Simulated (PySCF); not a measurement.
# How the numerical set-up moves the result for GaSe, part 3 of 3

PySCF 2.14.0; each run moves one setting of the base script, with the edits that it forces. The steps go on from the part before.

## 4. Pcseg-1

Run 2 changes basis set: sto-3g → pcseg-1.

Input file input.py:

```python
from pyscf import gto, scf
from pyscf.geomopt.geometric_solver import optimize

mol = gto.M(
    atom='Ga 0 0 0; Se 0 0 2.436',
    basis='pcseg-1',
    charge=0,
    spin=1,
    symmetry=True,
    verbose=4,
)
mf = scf.UHF(mol)
mf = mf.density_fit(auxbasis='def2-universal-jkfit')
mf = mf.newton()
mf.kernel()
mol_eq = optimize(mf, maxsteps=30)
print('optimised geometry (angstrom)')
print(mol_eq.tostring('raw'))
print('orbital energies (hartree):', [e[max(0, n-3):n+3].round(4) for e, n in zip(mf.mo_energy, mol.nelec)])
```

Launch:

```sh
OMP_NUM_THREADS=1 python input.py
```

The log of the run:

```text
[lines on the frontier levels of each cycle are left out]
[... 25 set-up lines left out, the same as in an earlier log ...]
number of NR pGTOs = 164
[... 1 set-up line left out, the same as in an earlier log ...]
basis = pcseg-1
[... 38 set-up lines left out, the same as in an earlier log ...]
[... 1 set-up line left out, the same as in an earlier log ...]
[... 1 set-up line left out, the same as in an earlier log ...]
[... 1 set-up line left out, the same as in an earlier log ...]
[... 1 set-up line left out, the same as in an earlier log ...]
Initial guess E= -4322.4562696313  |g|= 0.254371
macro= 0  E= -4322.53498686532  delta_E= -0.0787172  |g|= 0.254371  2 KF 7 JK
macro= 1  E= -4322.54028086401  delta_E= -0.005294  |g|= 0.000311664  5 KF 17 JK
macro= 2  E= -4322.54028097537  delta_E= -1.11354e-07  |g|= 1.36111e-05  2 KF 8 JK
macro= 3  E= -4322.54028097537  delta_E= -9.09495e-13  |g|= 8.66872e-06  1 KF 2 JK
Canonicalize SCF orbitals
macro X = 4  E=-4322.54028097537  |g|= 8.66872e-06  total 11 KF 39 JK
converged SCF energy = -4322.54028097537  <S^2> = 0.79864337  2S+1 = 2.0480658
Create scanner for <class 'pyscf.df.grad.uhf.Gradients'>
Create scanner for <class 'pyscf.soscf.newton_ah.SecondOrderDFSymAdaptedUHF'>
input.py

Current date and time:

#|     Arguments passed to driver run_optimizer():      |#
logIni                    <dir>
maxiter                   30
----------------------------------------------------------
Custom engine selected.
Bonds will be generated from interatomic distances less than 1.20 times sum of covalent radii
6 internal coordinates being used (instead of 6 Cartesians)
Internal coordinate system (atoms numbered from 1):
Distance 1-2
Translation-X 1-2
Translation-Y 1-2
Translation-Z 1-2
Rotation-A 1-2
Rotation-B 1-2
Rotation-C 1-2
> ===== Optimization Info: ====
> Job type: Energy minimization
> Maximum number of optimization cycles: 30
> Initial / maximum trust radius (Angstrom): 0.100 / 0.300
> Convergence Criteria:
> Will converge when all 5 criteria are reached:
>  |Delta-E| < 1.00e-06
>  RMS-Grad  < 3.00e-04
>  Max-Grad  < 4.50e-04
>  RMS-Disp  < 1.20e-03
>  Max-Disp  < 1.80e-03
> === End Optimization Info ===

Geometry optimization cycle 1
Cartesian coordinates (Angstrom)
 Atom        New coordinates             dX        dY        dZ
  Ga   0.000000   0.000000   0.000000    0.000000  0.000000  0.000000
  Se   0.000000   0.000000   2.436000    0.000000  0.000000  0.000000

WARN: Mole.unit (angstrom) is changed to Bohr

New geometry
   1 Ga     0.000000000000   0.000000000000   0.000000000000 AA    0.000000000000   0.000000000000   0.000000000000 Bohr
   2 Se     0.000000000000   0.000000000000   2.436000000000 AA    0.000000000000   0.000000000000   4.603372839440 Bohr
Freeze 0 electrons in irreps []
    65 free electrons in irreps A1 E1x E1y E2x E2y

******** <class 'pyscf.scf.hf.SecondOrderDFSymAdaptedUHF_Scanner'> ********
method = SecondOrderDFSymAdaptedUHF_Scanner
initial guess = minao
damping factor = 0
level_shift factor = 0
DIIS = <class 'pyscf.scf.diis.CDIIS'>
diis_start_cycle = 1
diis_space = 8
diis_damp = 0
SCF conv_tol = 1e-09
SCF conv_tol_grad = None
SCF max_cycles = 50
direct_scf = False
number electrons alpha = 33  beta = 32
******** <class 'pyscf.df.df_jk.DFSymAdaptedUHF'> Newton solver flags ********
SCF tol = 1e-09
conv_tol_grad = None
max. SCF cycles = 50
direct_scf = False
max_cycle_inner = 12
max_stepsize = 0.05
ah_start_tol = 1e+09
ah_level_shift = 0
ah_conv_tol = 1e-12
ah_lindep = 1e-14
ah_start_cycle = 1
ah_max_cycle = 40
ah_grad_trust_region = 2.5
kf_interval = 4
kf_trust_region = 5
canonicalization = True
Set conv_tol_grad to 3.16228e-05
******** <class 'pyscf.df.df.DF'> ********
auxbasis = def2-universal-jkfit
Initial guess E= -4322.54028097539  |g|= 1.43164e-06
macro= 0  E= -4322.54028097539  delta_E= 0  |g|= 1.43164e-06  1 KF 2 JK
Canonicalize SCF orbitals
macro X = 1  E=-4322.54028097539  |g|= 1.43164e-06  total 2 KF 4 JK
converged SCF energy = -4322.54028097539  <S^2> = 0.79864245  2S+1 = 2.0480649

******** <class 'pyscf.grad.rhf.Gradients_Scanner'> for <class 'pyscf.scf.hf.SecondOrderDFSymAdaptedUHF_Scanner'> ********
unit = Eh/Bohr
--------------- SecondOrderDFSymAdaptedUHF_Scanner gradients ---------------
         x                y                z
0 Ga     0.0000000000     0.0000000000    -0.0268654234
1 Se     0.0000000000     0.0000000000     0.0268654234
----------------------------------------------
cycle 1: E = -4322.54028098  dE = -4322.54  norm(grad) = 0.0379934
Step    0 : Gradient = 2.687e-02/2.687e-02 (rms/max) Energy = -4322.5402809754
Hessian Eigenvalues: 5.00000e-02 5.00000e-02 5.00000e-02 ... 5.00000e-02 5.00000e-02 1.06396e-01

Geometry optimization cycle 2
Cartesian coordinates (Angstrom)
 Atom        New coordinates             dX        dY        dZ
  Ga   0.000000   0.000000   0.066810    0.000000  0.000000  0.066810
  Se   0.000000   0.000000   2.369190    0.000000  0.000000 -0.066810
New geometry
   1 Ga     0.000000000000   0.000000000000   0.066809963531 AA    0.000000000000   0.000000000000   0.126252533465 Bohr
   2 Se     0.000000000000   0.000000000000   2.369190036472 AA    0.000000000000   0.000000000000   4.477120305980 Bohr
Freeze 0 electrons in irreps []
    65 free electrons in irreps A1 E1x E1y E2x E2y

******** <class 'pyscf.scf.hf.SecondOrderDFSymAdaptedUHF_Scanner'> ********
method = SecondOrderDFSymAdaptedUHF_Scanner
initial guess = minao
damping factor = 0
level_shift factor = 0
DIIS = <class 'pyscf.scf.diis.CDIIS'>
diis_start_cycle = 1
diis_space = 8
diis_damp = 0
SCF conv_tol = 1e-09
SCF conv_tol_grad = None
SCF max_cycles = 50
direct_scf = False
number electrons alpha = 33  beta = 32
******** <class 'pyscf.df.df_jk.DFSymAdaptedUHF'> Newton solver flags ********
SCF tol = 1e-09
conv_tol_grad = None
max. SCF cycles = 50
direct_scf = False
max_cycle_inner = 12
max_stepsize = 0.05
ah_start_tol = 1e+09
ah_level_shift = 0
ah_conv_tol = 1e-12
ah_lindep = 1e-14
ah_start_cycle = 1
ah_max_cycle = 40
ah_grad_trust_region = 2.5
kf_interval = 4
kf_trust_region = 5
canonicalization = True
Set conv_tol_grad to 3.16228e-05
******** <class 'pyscf.df.df.DF'> ********
auxbasis = def2-universal-jkfit
Initial guess E= -4322.54445116705  |g|= 0.0190016
macro= 0  E= -4322.54566836694  delta_E= -0.0012172  |g|= 3.24806e-05  4 KF 16 JK
macro= 1  E= -4322.54566836695  delta_E= -5.45697e-12  |g|= 6.58055e-06  1 KF 2 JK
Canonicalize SCF orbitals
macro X = 2  E=-4322.54566836695  |g|= 6.58055e-06  total 6 KF 21 JK
converged SCF energy = -4322.54566836695  <S^2> = 0.79040286  2S+1 = 2.0400028

******** <class 'pyscf.grad.rhf.Gradients_Scanner'> for <class 'pyscf.scf.hf.SecondOrderDFSymAdaptedUHF_Scanner'> ********
unit = Eh/Bohr
--------------- SecondOrderDFSymAdaptedUHF_Scanner gradients ---------------
         x                y                z
0 Ga     0.0000000000     0.0000000000    -0.0142436954
1 Se     0.0000000000     0.0000000000     0.0142436954
----------------------------------------------
cycle 2: E = -4322.54566837  dE = -0.00538739  norm(grad) = 0.0201436
Step    1 : Displace = 6.681e-02/6.681e-02 (rms/max) Trust = 1.000e-01 (=) Grad = 1.424e-02/1.424e-02 (rms/max) E (change) = -4322.5456683669 (-5.387e-03) Quality = 1.588
Hessian Eigenvalues: 4.99860e-02 5.00000e-02 5.00000e-02 ... 5.00000e-02 5.00000e-02 5.00000e-02

Geometry optimization cycle 3
Cartesian coordinates (Angstrom)
 Atom        New coordinates             dX        dY        dZ
  Ga   0.000000   0.000000   0.142205    0.000000  0.000000  0.075395
  Se   0.000000   0.000000   2.293795    0.000000  0.000000 -0.075395
New geometry
   1 Ga     0.000000000000   0.000000000000   0.142205405645 AA    0.000000000000   0.000000000000   0.268729270102 Bohr
   2 Se     0.000000000000   0.000000000000   2.293794594322 AA    0.000000000000   0.000000000000   4.334643569275 Bohr
Freeze 0 electrons in irreps []
    65 free electrons in irreps A1 E1x E1y E2x E2y

******** <class 'pyscf.scf.hf.SecondOrderDFSymAdaptedUHF_Scanner'> ********
method = SecondOrderDFSymAdaptedUHF_Scanner
initial guess = minao
damping factor = 0
level_shift factor = 0
DIIS = <class 'pyscf.scf.diis.CDIIS'>
diis_start_cycle = 1
diis_space = 8
diis_damp = 0
SCF conv_tol = 1e-09
SCF conv_tol_grad = None
SCF max_cycles = 50
direct_scf = False
number electrons alpha = 33  beta = 32
******** <class 'pyscf.df.df_jk.DFSymAdaptedUHF'> Newton solver flags ********
SCF tol = 1e-09
conv_tol_grad = None
max. SCF cycles = 50
direct_scf = False
max_cycle_inner = 12
max_stepsize = 0.05
ah_start_tol = 1e+09
ah_level_shift = 0
ah_conv_tol = 1e-12
ah_lindep = 1e-14
ah_start_cycle = 1
ah_max_cycle = 40
ah_grad_trust_region = 2.5
kf_interval = 4
kf_trust_region = 5
canonicalization = True
Set conv_tol_grad to 3.16228e-05
******** <class 'pyscf.df.df.DF'> ********
auxbasis = def2-universal-jkfit
Initial guess E= -4322.54357694597  |g|= 0.0239391
macro= 0  E= -4322.54563486543  delta_E= -0.00205792  |g|= 0.000652381  4 KF 15 JK
macro= 1  E= -4322.54563492395  delta_E= -5.85278e-08  |g|= 1.41937e-05  2 KF 8 JK
macro= 2  E= -4322.54563492395  delta_E= 6.36646e-12  |g|= 5.06032e-06  1 KF 2 JK
Canonicalize SCF orbitals
macro X = 3  E=-4322.54563492395  |g|= 5.06032e-06  total 8 KF 29 JK
converged SCF energy = -4322.54563492395  <S^2> = 0.77375214  2S+1 = 2.0236128

******** <class 'pyscf.grad.rhf.Gradients_Scanner'> for <class 'pyscf.scf.hf.SecondOrderDFSymAdaptedUHF_Scanner'> ********
unit = Eh/Bohr
--------------- SecondOrderDFSymAdaptedUHF_Scanner gradients ---------------
         x                y                z
0 Ga     0.0000000000     0.0000000000     0.0197941277
1 Se     0.0000000000     0.0000000000    -0.0197941277
----------------------------------------------
cycle 3: E = -4322.54563492  dE = 3.3443e-05  norm(grad) = 0.0279931
Step    2 : Displace = 7.540e-02/7.540e-02 (rms/max) Trust = 1.414e-01 (+) Grad = 1.979e-02/1.979e-02 (rms/max) E (change) = -4322.5456349239 (+3.344e-05) Quality = -0.016
Hessian Eigenvalues: 5.00000e-02 5.00000e-02 5.00000e-02 ... 5.00000e-02 5.00000e-02 1.19450e-01

Geometry optimization cycle 4
Cartesian coordinates (Angstrom)
 Atom        New coordinates             dX        dY        dZ
  Ga   0.000000   0.000000   0.104508    0.000000  0.000000 -0.037698
  Se   0.000000   0.000000   2.331492    0.000000  0.000000  0.037698
New geometry
   1 Ga     0.000000000000   0.000000000000   0.104507684582 AA    0.000000000000   0.000000000000   0.197490901772 Bohr
   2 Se     0.000000000000   0.000000000000   2.331492315390 AA    0.000000000000   0.000000000000   4.405881937616 Bohr
Freeze 0 electrons in irreps []
    65 free electrons in irreps A1 E1x E1y E2x E2y

******** <class 'pyscf.scf.hf.SecondOrderDFSymAdaptedUHF_Scanner'> ********
method = SecondOrderDFSymAdaptedUHF_Scanner
initial guess = minao
damping factor = 0
level_shift factor = 0
DIIS = <class 'pyscf.scf.diis.CDIIS'>
diis_start_cycle = 1
diis_space = 8
diis_damp = 0
SCF conv_tol = 1e-09
SCF conv_tol_grad = None
SCF max_cycles = 50
direct_scf = False
number electrons alpha = 33  beta = 32
******** <class 'pyscf.df.df_jk.DFSymAdaptedUHF'> Newton solver flags ********
SCF tol = 1e-09
conv_tol_grad = None
max. SCF cycles = 50
direct_scf = False
max_cycle_inner = 12
max_stepsize = 0.05
ah_start_tol = 1e+09
ah_level_shift = 0
ah_conv_tol = 1e-12
ah_lindep = 1e-14
ah_start_cycle = 1
ah_max_cycle = 40
ah_grad_trust_region = 2.5
kf_interval = 4
kf_trust_region = 5
canonicalization = True
Set conv_tol_grad to 3.16228e-05
******** <class 'pyscf.df.df.DF'> ********
auxbasis = def2-universal-jkfit
Initial guess E= -4322.54629710684  |g|= 0.0129
macro= 0  E= -4322.54684242732  delta_E= -0.00054532  |g|= 8.49704e-05  3 KF 15 JK
macro= 1  E= -4322.54684242803  delta_E= -7.05768e-10  |g|= 1.276e-05  1 KF 3 JK
Canonicalize SCF orbitals
macro X = 2  E=-4322.54684242803  |g|= 1.276e-05  total 5 KF 21 JK
converged SCF energy = -4322.54684242803  <S^2> = 0.78199282  2S+1 = 2.0317409

******** <class 'pyscf.grad.rhf.Gradients_Scanner'> for <class 'pyscf.scf.hf.SecondOrderDFSymAdaptedUHF_Scanner'> ********
unit = Eh/Bohr
--------------- SecondOrderDFSymAdaptedUHF_Scanner gradients ---------------
         x                y                z
0 Ga     0.0000000000     0.0000000000    -0.0012025676
1 Se     0.0000000000     0.0000000000     0.0012025676
----------------------------------------------
cycle 4: E = -4322.54684243  dE = -0.0012075  norm(grad) = 0.00170069
Step    3 : Displace = 3.770e-02/3.770e-02 (rms/max) Trust = 3.770e-02 (-) Grad = 1.203e-03/1.203e-03 (rms/max) E (change) = -4322.5468424280 (-1.208e-03) Quality = 0.751
Hessian Eigenvalues: 5.00000e-02 5.00000e-02 5.00000e-02 ... 5.00000e-02 5.00000e-02 1.47369e-01

Geometry optimization cycle 5
Cartesian coordinates (Angstrom)
 Atom        New coordinates             dX        dY        dZ
  Ga   0.000000   0.000000   0.106667    0.000000  0.000000  0.002159
  Se   0.000000   0.000000   2.329333    0.000000  0.000000 -0.002159
New geometry
   1 Ga     0.000000000000   0.000000000000   0.106666788950 AA    0.000000000000   0.000000000000   0.201571017702 Bohr
   2 Se     0.000000000000   0.000000000000   2.329333211019 AA    0.000000000000   0.000000000000   4.401801821680 Bohr
Freeze 0 electrons in irreps []
    65 free electrons in irreps A1 E1x E1y E2x E2y

******** <class 'pyscf.scf.hf.SecondOrderDFSymAdaptedUHF_Scanner'> ********
method = SecondOrderDFSymAdaptedUHF_Scanner
initial guess = minao
damping factor = 0
level_shift factor = 0
DIIS = <class 'pyscf.scf.diis.CDIIS'>
diis_start_cycle = 1
diis_space = 8
diis_damp = 0
SCF conv_tol = 1e-09
SCF conv_tol_grad = None
SCF max_cycles = 50
direct_scf = False
number electrons alpha = 33  beta = 32
******** <class 'pyscf.df.df_jk.DFSymAdaptedUHF'> Newton solver flags ********
SCF tol = 1e-09
conv_tol_grad = None
max. SCF cycles = 50
direct_scf = False
max_cycle_inner = 12
max_stepsize = 0.05
ah_start_tol = 1e+09
ah_level_shift = 0
ah_conv_tol = 1e-12
ah_lindep = 1e-14
ah_start_cycle = 1
ah_max_cycle = 40
ah_grad_trust_region = 2.5
kf_interval = 4
kf_trust_region = 5
canonicalization = True
Set conv_tol_grad to 3.16228e-05
******** <class 'pyscf.df.df.DF'> ********
auxbasis = def2-universal-jkfit
Initial guess E= -4322.54684657621  |g|= 0.000718332
macro= 0  E= -4322.54684838852  delta_E= -1.81232e-06  |g|= 0.000110161  2 KF 10 JK
macro= 1  E= -4322.54684838853  delta_E= -9.09495e-13  |g|= 5.9954e-06  1 KF 2 JK
Canonicalize SCF orbitals
macro X = 2  E=-4322.54684838853  |g|= 5.9954e-06  total 4 KF 15 JK
converged SCF energy = -4322.54684838853  <S^2> = 0.78147892  2S+1 = 2.031235

******** <class 'pyscf.grad.rhf.Gradients_Scanner'> for <class 'pyscf.scf.hf.SecondOrderDFSymAdaptedUHF_Scanner'> ********
unit = Eh/Bohr
--------------- SecondOrderDFSymAdaptedUHF_Scanner gradients ---------------
         x                y                z
0 Ga     0.0000000000     0.0000000000    -0.0002517692
1 Se     0.0000000000     0.0000000000     0.0002517692
----------------------------------------------
cycle 5: E = -4322.54684839  dE = -5.9605e-06  norm(grad) = 0.000356055
Step    4 : Displace = 2.159e-03/2.159e-03 (rms/max) Trust = 5.331e-02 (+) Grad = 2.518e-04/2.518e-04 (rms/max) E (change) = -4322.5468483885 (-5.960e-06) Quality = 1.215
Hessian Eigenvalues: 5.00000e-02 5.00000e-02 5.00000e-02 ... 5.00000e-02 5.00000e-02 1.16516e-01

Geometry optimization cycle 6
Cartesian coordinates (Angstrom)
 Atom        New coordinates             dX        dY        dZ
  Ga   0.000000   0.000000   0.107239    0.000000  0.000000  0.000572
  Se   0.000000   0.000000   2.328761    0.000000  0.000000 -0.000572
New geometry
   1 Ga     0.000000000000   0.000000000000   0.107238514917 AA    0.000000000000   0.000000000000   0.202651423199 Bohr
   2 Se     0.000000000000   0.000000000000   2.328761485054 AA    0.000000000000   0.000000000000   4.400721416187 Bohr
Freeze 0 electrons in irreps []
    65 free electrons in irreps A1 E1x E1y E2x E2y

******** <class 'pyscf.scf.hf.SecondOrderDFSymAdaptedUHF_Scanner'> ********
method = SecondOrderDFSymAdaptedUHF_Scanner
initial guess = minao
damping factor = 0
level_shift factor = 0
DIIS = <class 'pyscf.scf.diis.CDIIS'>
diis_start_cycle = 1
diis_space = 8
diis_damp = 0
SCF conv_tol = 1e-09
SCF conv_tol_grad = None
SCF max_cycles = 50
direct_scf = False
number electrons alpha = 33  beta = 32
******** <class 'pyscf.df.df_jk.DFSymAdaptedUHF'> Newton solver flags ********
SCF tol = 1e-09
conv_tol_grad = None
max. SCF cycles = 50
direct_scf = False
max_cycle_inner = 12
max_stepsize = 0.05
ah_start_tol = 1e+09
ah_level_shift = 0
ah_conv_tol = 1e-12
ah_lindep = 1e-14
ah_start_cycle = 1
ah_max_cycle = 40
ah_grad_trust_region = 2.5
kf_interval = 4
kf_trust_region = 5
canonicalization = True
Set conv_tol_grad to 3.16228e-05
******** <class 'pyscf.df.df.DF'> ********
auxbasis = def2-universal-jkfit
Initial guess E= -4322.54684852962  |g|= 0.000190099
macro= 0  E= -4322.54684865551  delta_E= -1.25894e-07  |g|= 2.98648e-05  2 KF 9 JK
macro= 1  E= -4322.54684865551  delta_E= 4.54747e-12  |g|= 4.8188e-06  1 KF 2 JK
Canonicalize SCF orbitals
macro X = 2  E=-4322.54684865551  |g|= 4.8188e-06  total 4 KF 14 JK
converged SCF energy = -4322.54684865551  <S^2> = 0.78134538  2S+1 = 2.0311035

******** <class 'pyscf.grad.rhf.Gradients_Scanner'> for <class 'pyscf.scf.hf.SecondOrderDFSymAdaptedUHF_Scanner'> ********
unit = Eh/Bohr
--------------- SecondOrderDFSymAdaptedUHF_Scanner gradients ---------------
         x                y                z
0 Ga     0.0000000000     0.0000000000     0.0000048839
1 Se     0.0000000000     0.0000000000    -0.0000048839
----------------------------------------------
cycle 6: E = -4322.54684866  dE = -2.66983e-07  norm(grad) = 6.90688e-06
Step    5 : Displace = 5.717e-04/5.717e-04 (rms/max) Trust = 7.540e-02 (+) Grad = 4.884e-06/4.884e-06 (rms/max) E (change) = -4322.5468486555 (-2.670e-07) Quality = 0.982
Hessian Eigenvalues: 5.00000e-02 5.00000e-02 5.00000e-02 ... 5.00000e-02 5.00000e-02 1.16516e-01
Converged! =D

    #| If this code has benefited your research, please support us by citing: |#
    #| Wang, L.-P.; Song, C.C. (2016) "Geometry optimization made simple with |#
    #| translation and rotation coordinates", J. Chem, Phys. 144, 214108.     |#
    #|                                     |#
optimised geometry (angstrom)
Ga          0.00000000        0.00000000        0.10723851
Se          0.00000000        0.00000000        2.32876149
orbital energies (hartree): [array([-0.3656, -0.3297, -0.3297,  0.02  ,  0.02  ,  0.1083]), array([-0.4408, -0.3142, -0.3142, -0.0394,  0.0289,  0.0289])]
```

Run time: 19 s. Hardware: 1 thread of Arm Neoverse V2, shared host.

Result: at the starting geometry E(SCF) = -4322.540281 Eh, 4 macro-iterations, ⟨S²⟩ = 0.799, optimised bond 2.222 Å in 6 steps; the optimisation lowers the energy by 0.179 eV.

Relaxation path:

```csv
step,energy from step 1 (hartree)
1,0.000000
2,-0.005387
3,-0.005354
4,-0.006561
5,-0.006567
6,-0.006568
```

The bond:

```csv
bond,before (Å),after (Å),change (Å)
Ga1–Se2,2.436,2.222,-0.214
```

## 5. Comparison

This closing draws on all 3 parts.

```csv
run,E(SCF) (hartree),from base (eV),cycles,"gap, α spin (eV)",functions,after the SCF
base,-4274.567884,0,7 macro,8.49,36,"bond 2.132 Å, -0.706 eV"
ano-rcc-vdzp (X2C on),-4370.322811,not comparable,4 macro,9.58,54,"bond 2.243 Å, -0.127 eV"
pcseg-1,-4322.540281,-1305.3954,4 macro,9.52,54,"bond 2.222 Å, -0.179 eV"
```

SCF columns refer to the geometry typed in the script.

Wall time on 1 thread of Arm Neoverse V2, shared host, start-up included: base 13 s; ano-rcc-vdzp (X2C on) 34 s; pcseg-1 19 s.

In words: pcseg-1 (54 functions) gives an energy 1305.40 eV lower than sto-3g (36).
